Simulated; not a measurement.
Predict the output of the script below (the Python package of the program (0.2.0)).

`ch3nssi.py`
```python
# -*- coding: utf-8 -*-
import warnings

import dft as az
import numpy as np

warnings.simplefilter('ignore', az.DeckWarning)

system = (
    az.Crystal.molecule()
    .atom('N', [1.0554, -2.5379, 0.8016])
    .atom('C', [0.8814, -1.3587, 0.9786])
    .atom('S', [0.6715, 0.2988, 1.2353])
    .atom('Si', [-0.387, 0.7968, -0.47])
    .atom('H', [-1.7328, 0.0192, -0.4496])
    .atom('H', [-0.7572, 2.2563, -0.4514])
    .atom('H', [0.3299, 0.4575, -1.6902])
)

calculation = (
    system.calculation()
    .basis(gaussian='6-31G*')
    .functional('b3lyp')
)
symbols = [site.symbol for site in system.cartesian_sites]
start = np.array([site.position_ang for site in system.cartesian_sites], dtype=float)
rep = calculation.relax(force_tolerance=0.02).run().report
end = np.array(rep['positions_ang'])
minimum = az.Crystal.molecule()
for symbol, place in zip(symbols, end):
    minimum = minimum.atom(symbol, place.tolist())

calculation = (
    minimum.calculation()
    .basis(gaussian='6-31G*')
    .functional('b3lyp')
    .md('nve', timestep=0.5, steps=30, temperature=200, initial_velocities='maxwell_boltzmann', seed=92)
)
frames = []
out = calculation.session().plan().execute(on_event=lambda e: frames.append(e['data']) if e['event'] == 'md_step' else None)
print('t (fs)   E_pot (eV)      E_kin (eV)   T (K)   d(0-1) (A)')
for f in frames[::1]:
    xyz = np.array(f['positions_ang'])
    print(f'{f["time_fs"]:6.2f} {f["lagrangian_ev"]:14.5f} {f["e_kin_ev"]:10.5f} {f["temperature_k"]:8.1f} {np.linalg.norm(xyz[0] - xyz[1]):9.4f}')
kept = np.array([f['conserved_ev'] for f in frames])
print(f'conserved energy moves by at most {1000 * np.ptp(kept):.3f} meV')
symbols = [site.symbol for site in system.cartesian_sites]
with open('last_frame.xyz', 'w') as handle:
    handle.write(f'{len(symbols)}\nt = {frames[-1]["time_fs"]} fs\n')
    handle.writelines('{:2s} {:10.5f} {:10.5f} {:10.5f}\n'.format(s, *xyz) for s, xyz in zip(symbols, frames[-1]['positions_ang']))
```

Running `python ch3nssi.py` prints:
```text
t (fs)   E_pot (eV)      E_kin (eV)   T (K)   d(0-1) (A)
  0.00   -21288.35327    0.12926    200.0    1.1660
  0.50   -21288.35056    0.12661    195.9    1.1693
  1.00   -21288.34303    0.11917    184.4    1.1726
  1.50   -21288.33207    0.10832    167.6    1.1755
  2.00   -21288.31948    0.09585    148.3    1.1781
  2.50   -21288.30715    0.08363    129.4    1.1802
  3.00   -21288.29679    0.07336    113.5    1.1816
  3.50   -21288.28973    0.06634    102.6    1.1825
  4.00   -21288.28673    0.06336     98.0    1.1827
  4.50   -21288.28799    0.06459     99.9    1.1822
  5.00   -21288.29305    0.06958    107.7    1.1811
  5.50   -21288.30089    0.07733    119.6    1.1794
  6.00   -21288.31004    0.08637    133.6    1.1772
  6.50   -21288.31874    0.09495    146.9    1.1746
  7.00   -21288.32519    0.10130    156.7    1.1717
  7.50   -21288.32784    0.10388    160.7    1.1686
  8.00   -21288.32567    0.10169    157.3    1.1656
  8.50   -21288.31849    0.09456    146.3    1.1626
  9.00   -21288.30711    0.08328    128.9    1.1599
  9.50   -21288.29328    0.06960    107.7    1.1576
 10.00   -21288.27947    0.05596     86.6    1.1559
 10.50   -21288.26833    0.04497     69.6    1.1547
 11.00   -21288.26210    0.03881     60.1    1.1542
 11.50   -21288.26194    0.03864     59.8    1.1543
 12.00   -21288.26768    0.04428     68.5    1.1552
 12.50   -21288.27780    0.05426     83.9    1.1567
 13.00   -21288.28992    0.06620    102.4    1.1587
 13.50   -21288.30134    0.07747    119.9    1.1613
 14.00   -21288.30973    0.08577    132.7    1.1641
 14.50   -21288.31356    0.08958    138.6    1.1672
 15.00   -21288.31229    0.08834    136.7    1.1704
conserved energy moves by at most 0.718 meV
```

File `last_frame.xyz` afterwards:
```text
7
t = 15.0 fs
N     1.00669   -2.52915    0.82795
C     0.94532   -1.37266    0.99679
S     0.72777    0.31674    1.28770
Si   -0.48894    0.78729   -0.54087
H    -1.66761   -0.09584   -0.64531
H    -0.84306    2.21718   -0.29685
H     0.37462    0.63048   -1.73169
```

What to keep in mind:
- Total energies depend on the basis set; only differences at equal settings carry meaning.
- The trajectory is only some femtoseconds long, so its temperature is not equilibrated; where the script doesn't relax first, it starts from a rough generated geometry.
- b3lyp holds the VWN-RPA fit, as in Gaussian; the form of ORCA and Turbomole is b3lyp5.
- The temperature counts the internal degrees of freedom alone.
- Timing: 45 s on 1 thread of AMD EPYC 9B45 (Zen 5), on a shared host, peak memory 0.25 GiB.
